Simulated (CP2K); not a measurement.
# GaBr (SMILES [Ga][Br]) at r2SCAN/TZV2P-MOLOPT-SCAN-GTH (core potential)

What is the vertical singlet–triplet gap of GaBr at r2SCAN/TZV2P-MOLOPT-SCAN-GTH (core potential)? 

Program for the calculation: CP2K 2026.2.

### 1 The structure to begin with

GaBr has 2 atoms, charge 0, and is taken as a singlet. As SMILES, `[Ga][Br]`. The coordinates come from a PBE0-D4/def2-TZVP relaxation.

Bond lengths: Ga1–Br2 2.374 Å.

### 2 A single-point energy at r2SCAN/TZV2P-MOLOPT-SCAN-GTH (core potential)

The input, qs.inp:

```
&GLOBAL
    PROJECT qs
    RUN_TYPE ENERGY
    PRINT_LEVEL MEDIUM
&END GLOBAL

&FORCE_EVAL
    METHOD QS
    &DFT
        BASIS_SET_FILE_NAME BASIS_MOLOPT_UZH
        POTENTIAL_FILE_NAME POTENTIAL_UZH
        CHARGE 0
        MULTIPLICITY 1
        ! Quickstep
        &QS
            METHOD GPW
            EPS_DEFAULT 1.0E-10
        &END QS
        ! plane-wave cutoff in Ry
        &MGRID
            CUTOFF 550
            REL_CUTOFF 50
            NGRIDS 4
        &END MGRID
        ! no periodic images
        &POISSON
            PERIODIC NONE
            POISSON_SOLVER MULTIPOLE
        &END POISSON
        ! SCF settings
        &SCF
            SCF_GUESS ATOMIC
            EPS_SCF 1.0E-06
            MAX_SCF 100
            ADDED_MOS 3
            &DIAGONALIZATION
                ALGORITHM STANDARD
            &END DIAGONALIZATION
            &MIXING
                METHOD DIRECT_P_MIXING
                ALPHA 0.4
            &END MIXING
        &END SCF
        ! exchange and correlation
        &XC
            &XC_FUNCTIONAL
                &MGGA_X_R2SCAN
                &END MGGA_X_R2SCAN
                &MGGA_C_R2SCAN
                &END MGGA_C_R2SCAN
            &END XC_FUNCTIONAL
        &END XC
        ! extra output
        &PRINT
            &MOMENTS
                PERIODIC F
                REFERENCE COM
                MAX_MOMENT 1
            &END MOMENTS
            &MO ON
                ENERGIES T
                OCCUPATION_NUMBERS T
                NDIGITS 6
                &EACH
                    QS_SCF 0
                &END EACH
                ADD_LAST NUMERIC
            &END MO
            &HIRSHFELD OFF
            &END HIRSHFELD
        &END PRINT
    &END DFT
    &SUBSYS
        &CELL
            ABC [angstrom] 7 7 9.4
            PERIODIC NONE
        &END CELL
        &COORD
            Ga     0.000000     0.000000     0.013830
            Br     0.000000     0.000000     2.388120
        &END COORD
        &TOPOLOGY
            &CENTER_COORDINATES
            &END CENTER_COORDINATES
        &END TOPOLOGY
        &KIND Ga
            BASIS_SET TZV2P-MOLOPT-SCAN-GTH-q13
            POTENTIAL GTH-SCAN-q13
        &END KIND
        &KIND Br
            BASIS_SET TZV2P-MOLOPT-SCAN-GTH-q7
            POTENTIAL GTH-SCAN-q7
        &END KIND
    &END SUBSYS
&END FORCE_EVAL
```

Command:

```
$ OMP_NUM_THREADS=1 cp2k.psmp -i qs.inp -o qs.out
```

The log of the run:

```text
CP2K| version string:                                       CP2K version 2026.2
[...]
 GLOBAL| Method name                                                        CP2K
[...]
 GLOBAL| Run type                                                         ENERGY
[...]
 DFT| Spin restricted Kohn-Sham (RKS) calculation                            RKS
 DFT| Multiplicity                                                             1
[...]
 DFT| Charge                                                                   0
[...]
 FUNCTIONAL| MGGA_X_R2SCAN:
[...]
 FUNCTIONAL| MGGA_C_R2SCAN:
[...]
 QS| Method:                                                                 GPW
[...]
 QS| Density cutoff [a.u.]:                                                275.0
[...]
 QS| Relative density cutoff [a.u.]:                                        25.0
[...]
                             - Atoms:                                          2
[...]
                             - Spherical basis functions:                     70
[...]
 Number of electrons:                                                         20
[...]
     1 P_Mix/Diag. 0.40E+00    1.2     0.33193577       -87.5152817545 -8.75E+01
[...]
    12 DIIS/Diag.  0.75E-06    1.3     0.00000085       -87.6005685979  2.70E-09
  *** SCF run converged in    12 steps ***
[...]
  Overlap energy of the core charge distribution:               0.00000000202024
  Self energy of the core charge distribution:               -125.80120898841658
  Core Hamiltonian energy:                                     35.35940144845307
  Hartree energy:                                              14.70497425439915
  Exchange-correlation energy:                                -11.86373531438050
  Total energy:                                               -87.60056859792461
[...]
                     Mulliken Population Analysis
 #  Atom  Element  Kind  Atomic population                           Net charge
       1     Ga       1         12.649392                              0.350608
       2     Br       2          7.350608                             -0.350608
 # Total charge                             20.000000                 -0.000000
[...]
  Dipole moment [Debye]
    X=  0.7864318E-08 Y=  0.7864324E-08 Z= -0.2483120E+01  Total=      2.4831201
 ENERGY| Total FORCE_EVAL ( QS ) energy [hartree]            -87.600568597924607
[...]
```

Run time: 18 s. Hardware: 1 thread of AMD EPYC 9R14 (Zen 4), shared host; peak memory 0.69 GiB.

### 3 The triplet, same level

The input, qs.inp:

```
&FORCE_EVAL
 METHOD QS
 &DFT
  BASIS_SET_FILE_NAME BASIS_MOLOPT_UZH
  POTENTIAL_FILE_NAME POTENTIAL_UZH
  CHARGE 0
  MULTIPLICITY 3
  SPIN_POLARIZED T
  &QS
   METHOD GPW
   EPS_DEFAULT 1.0E-10
  &END QS
  # plane-wave cutoff in Ry
  &MGRID
   CUTOFF 550
   REL_CUTOFF 50
   NGRIDS 4
  &END MGRID
  # isolated system
  &POISSON
   PERIODIC NONE
   POISSON_SOLVER MULTIPOLE
  &END POISSON
  # SCF settings
  &SCF
   SCF_GUESS ATOMIC
   EPS_SCF 1.0E-06
   MAX_SCF 30
   &OT ON
    MINIMIZER DIIS
    PRECONDITIONER FULL_SINGLE_INVERSE
   &END OT
   &OUTER_SCF
    EPS_SCF 1.0E-06
    MAX_SCF 5
   &END OUTER_SCF
  &END SCF
  &XC
   &XC_FUNCTIONAL
    &MGGA_X_R2SCAN
    &END MGGA_X_R2SCAN
    &MGGA_C_R2SCAN
    &END MGGA_C_R2SCAN
   &END XC_FUNCTIONAL
  &END XC
  &PRINT
   &MOMENTS
    PERIODIC F
    REFERENCE COM
    MAX_MOMENT 1
   &END MOMENTS
   &MO_CUBES
    NLUMO 5
    NHOMO -1
    WRITE_CUBE F
   &END MO_CUBES
   &HIRSHFELD OFF
   &END HIRSHFELD
  &END PRINT
 &END DFT
 &SUBSYS
  &CELL
   ABC [angstrom] 7 7 9.4
   PERIODIC NONE
  &END CELL
  &COORD
   Ga     0.000000     0.000000     0.013830
   Br     0.000000     0.000000     2.388120
  &END COORD
  &TOPOLOGY
   &CENTER_COORDINATES
   &END CENTER_COORDINATES
  &END TOPOLOGY
  &KIND Ga
   BASIS_SET TZV2P-MOLOPT-SCAN-GTH-q13
   POTENTIAL GTH-SCAN-q13
  &END KIND
  &KIND Br
   BASIS_SET TZV2P-MOLOPT-SCAN-GTH-q7
   POTENTIAL GTH-SCAN-q7
  &END KIND
 &END SUBSYS
&END FORCE_EVAL

&GLOBAL
 PROJECT qs
 RUN_TYPE ENERGY
 PRINT_LEVEL MEDIUM
&END GLOBAL
```

Command:

```
$ OMP_NUM_THREADS=1 cp2k.psmp -i qs.inp -o qs.out
```

The log of the run:

```text
CP2K| version string:                                       CP2K version 2026.2
[...]
 GLOBAL| Method name                                                        CP2K
[...]
 GLOBAL| Run type                                                         ENERGY
[...]
 DFT| Spin unrestricted (spin-polarized) Kohn-Sham calculation               UKS
 DFT| Multiplicity                                                             3
[...]
 DFT| Charge                                                                   0
[...]
 FUNCTIONAL| MGGA_X_R2SCAN:
[...]
 FUNCTIONAL| MGGA_C_R2SCAN:
[...]
 QS| Method:                                                                 GPW
[...]
 QS| Density cutoff [a.u.]:                                                275.0
[...]
 QS| Relative density cutoff [a.u.]:                                        25.0
[...]
                             - Atoms:                                          2
[...]
                             - Spherical basis functions:                     70
[...]
 Number of electrons:                                                         11
[...]
     1 OT DIIS     0.80E-01    2.2     0.10845671       -86.2142234483 -8.62E+01
[...]
    20 OT DIIS     0.80E-01    2.6     0.00000098       -87.4773058958 -5.07E-08
  *** SCF run converged in    20 steps ***
[...]
  Overlap energy of the core charge distribution:               0.00000000202024
  Self energy of the core charge distribution:               -125.80120898841658
  Core Hamiltonian energy:                                     35.37992118105171
  Hartree energy:                                              14.79749494211166
  Exchange-correlation energy:                                -11.85351303255933
  Total energy:                                               -87.47730589579231
[...]
                     Mulliken Population Analysis
 #  Atom  Element  Kind  Atomic population (alpha,beta) Net charge  Spin moment
       1     Ga       1         7.202263     5.589579     0.208158     1.612683
       2     Br       2         3.797737     3.410421    -0.208158     0.387317
 # Total charge and spin       11.000000     9.000000    -0.000000     2.000000
[...]
  Dipole moment [Debye]
    X=  0.5583116E-04 Y=  0.4390621E-04 Z= -0.1345010E+01  Total=      1.3450103
[...]
 HOMO - LUMO gap [eV] :    1.705380
 ENERGY| Total FORCE_EVAL ( QS ) energy [hartree]            -87.477305895792313
[...]
```

Wall time 2.2 min (1 thread of AMD EPYC 9R14 (Zen 4), shared host); peak memory 0.88 GiB.

### 4 Summary of results

At r2SCAN/TZV2P-MOLOPT-SCAN-GTH (core potential):

```
                                        quantity         value
                           singlet: total energy  -87.60057 Eh
                          singlet: dipole moment        2.48 D
                            singlet: HOMO energy      -6.54 eV
                            singlet: LUMO energy      -2.17 eV
                          singlet: HOMO–LUMO gap       4.36 eV
                           triplet: total energy  -87.47731 Eh
                          triplet: dipole moment        1.35 D
     triplet: HOMO energy (highest over α and β)      -3.38 eV
                                   triplet: ⟨S²⟩         2.007
vertical energy of the triplet above the singlet      3.354 eV
```

What this shows: At this shape the triplet lies 3.35 eV (324 kJ/mol) above the singlet.
